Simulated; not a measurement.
# C6H7N (1-cyclopentenecarbonitrile): wB97M-V/6-31G(d) (spherical functions)

What is the energy change on altering one bond length of C6H7N (1-cyclopentenecarbonitrile) at wB97M-V/6-31G* (spherical functions)? 

The calculation is run with an electronic-structure code.

38 further runs of the same task are left out: 38 set aside as unsound or not needed. Runs told in other sessions of the task aren't counted.

## 1. The system as given

C6H7N has 14 atoms, charge 0, and is taken as a singlet. SMILES: `N#CC1=CCCC1`. Geometry: relaxed at PBE0-D4/def2-TZVP. This is one conformer, not always the lowest.

Bond lengths: N1–C2 1.153 Å, C2–C3 1.418 Å, C3–C4 1.335 Å, C4–C5 1.494 Å, C5–C6 1.537 Å, C3–C7 1.508 Å, C6–C7 1.536 Å, C4–H8 1.083 Å, C5–H9 1.093 Å, C5–H10 1.098 Å, C6–H11 1.092 Å, C6–H12 1.090 Å, C7–H13 1.092 Å, C7–H14 1.096 Å. Some angles: N1–C2–C3 178.2°, C2–C3–C4 125.2°, C2–C3–C7 122.7°, C4–C3–C7 112.1°, C3–C4–C5 111.5°, C4–C5–C6 103.3°, C5–C6–C7 105.7°, C3–C7–C6 102.4°, C3–C4–H8 124.4°, C5–C4–H8 124.0°.

## 2. A single-point energy at wB97M-V/6-31G(d) (spherical functions)

Input file input.yaml:

```yaml
crystal:
  periodic: [false, false, false]
  atoms:
    - {symbol: N, position_ang: [-2.784540, -1.158910, 1.980690]}
    - {symbol: C, position_ang: [-1.876520, -0.851440, 1.340520]}
    - {symbol: C, position_ang: [-0.769580, -0.430920, 0.559820]}
    - {symbol: C, position_ang: [0.062540, -1.243800, -0.095510]}
    - {symbol: C, position_ang: [1.155860, -0.480100, -0.769560]}
    - {symbol: C, position_ang: [0.660610, 0.974080, -0.709850]}
    - {symbol: C, position_ang: [-0.364610, 1.016320, 0.432900]}
    - {symbol: H, position_ang: [-0.016590, -2.323870, -0.104290]}
    - {symbol: H, position_ang: [1.343980, -0.824430, -1.789770]}
    - {symbol: H, position_ang: [2.095820, -0.620230, -0.219900]}
    - {symbol: H, position_ang: [0.160840, 1.220660, -1.649340]}
    - {symbol: H, position_ang: [1.470280, 1.691410, -0.573410]}
    - {symbol: H, position_ang: [-1.212850, 1.670460, 0.221800]}
    - {symbol: H, position_ang: [0.074790, 1.360770, 1.375890]}
basis:
  gaussian:
    orbitals: 6-31G_st_-spherical.json
total_charge: 0
hamiltonian:
  xc: {name: wB97M-V}
accuracy: high
output: {orbitals: {seedname: orbitals}}
```

The basis set 6-31G* is read from a file made from the Basis Set Exchange's data (not shown).

Command:

```console
$ dft run input.yaml --threads 1 --pin off --max-ram 3480MiB --events-out events.jsonl --progress --plain --runs-dir runs
```

Output:

```text
Warning: RAYON_NUM_THREADS=1 ignored (pool sized by the plan → 1); use --threads N
Functional definition: wB97M-V
  name "wB97M-V"
  parameter omega = 0.3/bohr
  parameter cx = 0.15
  parameter cx01 = 1.007
  parameter cx10 = 0.259
  parameter css00 = 0.443
  parameter css04 = -1.437
  parameter css10 = -4.535
  parameter css20 = -3.390
  parameter css43 = 4.278
  parameter cos00 = 1.000
  parameter cos10 = 1.358
  parameter cos20 = 2.924
  parameter cos21 = -8.812
  parameter cos60 = -1.390
  parameter cos61 = 9.142
  parameter b = 6.0
  parameter c = 0.01
  gx(w, u) = 1 - cx + cx01*u + cx10*w
  gss(w, u) = css00 + css04*u^4 + css10*w + css20*w^2 + css43*w^4*u^3
  gos(w, u) = cos00 + cos10*w + (cos20 + cos21*u)*w^2 + (cos60 + cos61*u)*w^6
  exchange = spin_sum(e_x_unif_sr(omega)*gx(b97_w, b97_u_x)) + cx*exact_x_sr(omega) + exact_x_lr(omega)
  correlation = spin_sum(e_c_pw_mod_same_spin*gss(b97_w, b97_u_same))
      + integral(e_c_pw_mod_opposite_spin*gos(b97_w_opposite, b97_u_opposite)) + vv10(b, c)
2797 factors; integrals over basis functions are off by at most 4.3e-9 eV
431 factors; integrals over basis functions are off by at most 1.8e-9 eV
mean field evaluation 1: about -7817.2099 eV, gradient 4.3e1 eV
mean field evaluation 2: about -7816.7923 eV, gradient 4.9e1 eV
mean field evaluation 4: about -7821.5864 eV, gradient 2.6e0 eV
mean field evaluation 8: about -7821.8544 eV, gradient 1.1e-1 eV
mean field evaluation 16: about -7821.8545 eV, gradient 1.5e-4 eV
mean field -7821.85448081 eV, -287.4478503265 hartree, gradient 9.8e-8 eV, S^2 0.000000; 0 other end points of the search recorded, 0 dependent functions left out
reference -7821.85448439 eV, -287.4478504579 hartree; 25, 25 occupied and 87, 87 virtual orbitals, 2797 factors
Total energy: -7821.85448439 eV, -287.4478504579 hartree
```

Wall time 2.3 min (1 thread of Arm Neoverse V2, shared host); peak memory 0.85 GiB.

## 3. The distorted shape, same level

Input file molecule.yaml:

```yaml
crystal:
  periodic: [false, false, false]
  atoms:
    - {symbol: N, position_ang: [-2.689584, 0.137173, 1.991226]}
    - {symbol: C, position_ang: [-1.781564, 0.444643, 1.351056]}
    - {symbol: C, position_ang: [-0.674624, 0.865163, 0.570356]}
    - {symbol: C, position_ang: [0.157496, 0.052283, -0.084974]}
    - {symbol: C, position_ang: [1.250816, 0.815983, -0.759024]}
    - {symbol: C, position_ang: [0.755566, 2.270163, -0.699314]}
    - {symbol: C, position_ang: [-0.269654, 2.312403, 0.443436]}
    - {symbol: H, position_ang: [-0.016590, -2.323870, -0.104290]}
    - {symbol: H, position_ang: [1.438936, 0.471653, -1.779234]}
    - {symbol: H, position_ang: [2.190776, 0.675853, -0.209364]}
    - {symbol: H, position_ang: [0.255796, 2.516743, -1.638804]}
    - {symbol: H, position_ang: [1.565236, 2.987493, -0.562874]}
    - {symbol: H, position_ang: [-1.117894, 2.966543, 0.232336]}
    - {symbol: H, position_ang: [0.169746, 2.656853, 1.386426]}
basis:
  gaussian:
    orbitals: 6-31G_st_-spherical.json
hamiltonian:
  xc: {name: wB97M-V}
accuracy: high
output: {orbitals: {seedname: orbitals}}
```

The basis set 6-31G* is read from a file made from the Basis Set Exchange's data (not shown).

Command:

```console
$ dft run molecule.yaml --threads 1 --pin off --max-ram 3480MiB --events-out events.jsonl --progress --plain --runs-dir runs
```

Output, cut to the lines that bear on the results:

```text
Warning: RAYON_NUM_THREADS=1 ignored (pool sized by the plan → 1); use --threads N
Functional definition: wB97M-V
  name "wB97M-V"
[...]
  gx(w, u) = 1 - cx + cx01*u + cx10*w
  gss(w, u) = css00 + css04*u^4 + css10*w + css20*w^2 + css43*w^4*u^3
  gos(w, u) = cos00 + cos10*w + (cos20 + cos21*u)*w^2 + (cos60 + cos61*u)*w^6
[...]
      + integral(e_c_pw_mod_opposite_spin*gos(b97_w_opposite, b97_u_opposite)) + vv10(b, c)
2803 factors; integrals over basis functions are off by at most 3.8e-9 eV
445 factors; integrals over basis functions are off by at most 1.9e-9 eV
[...]
mean field -7816.45790581 eV, -287.2495298532 hartree, gradient 3.9e-8 eV, S^2 0.000000; 0 other end points of the search recorded, 0 dependent functions left out
reference -7816.45790965 eV, -287.2495299943 hartree; 25, 25 occupied and 87, 87 virtual orbitals, 2803 factors
Total energy: -7816.45790965 eV, -287.2495299943 hartree
```

Wall time 2.5 min (1 thread of Arm Neoverse V2, shared host); peak memory 0.85 GiB.

## 4. Outcome

At wB97M-V/6-31G* (spherical functions):

| quantity | value |
| --- | --- |
| first shape: total energy | -287.44785 Eh |
| first shape: HOMO energy | -9.42 eV |
| first shape: LUMO energy | 1.37 eV |
| first shape: HOMO–LUMO gap | 10.78 eV |
| distorted shape: total energy | -287.24953 Eh |
| distorted shape: HOMO energy | -9.58 eV |
| distorted shape: LUMO energy | -1.56 eV |
| distorted shape: HOMO–LUMO gap | 8.02 eV |
| energy change with the C4–H8 bond stretched from 1.083 to 2.383 Å | 5.397 eV |

**Reading.** With the C4–H8 bond stretched from 1.083 to 2.383 Å the energy rises by 5.40 eV (521 kJ/mol). The first shape isn't relaxed at this level, so the change isn't measured from a minimum. A restricted reference can't describe the breaking bond well at this length.
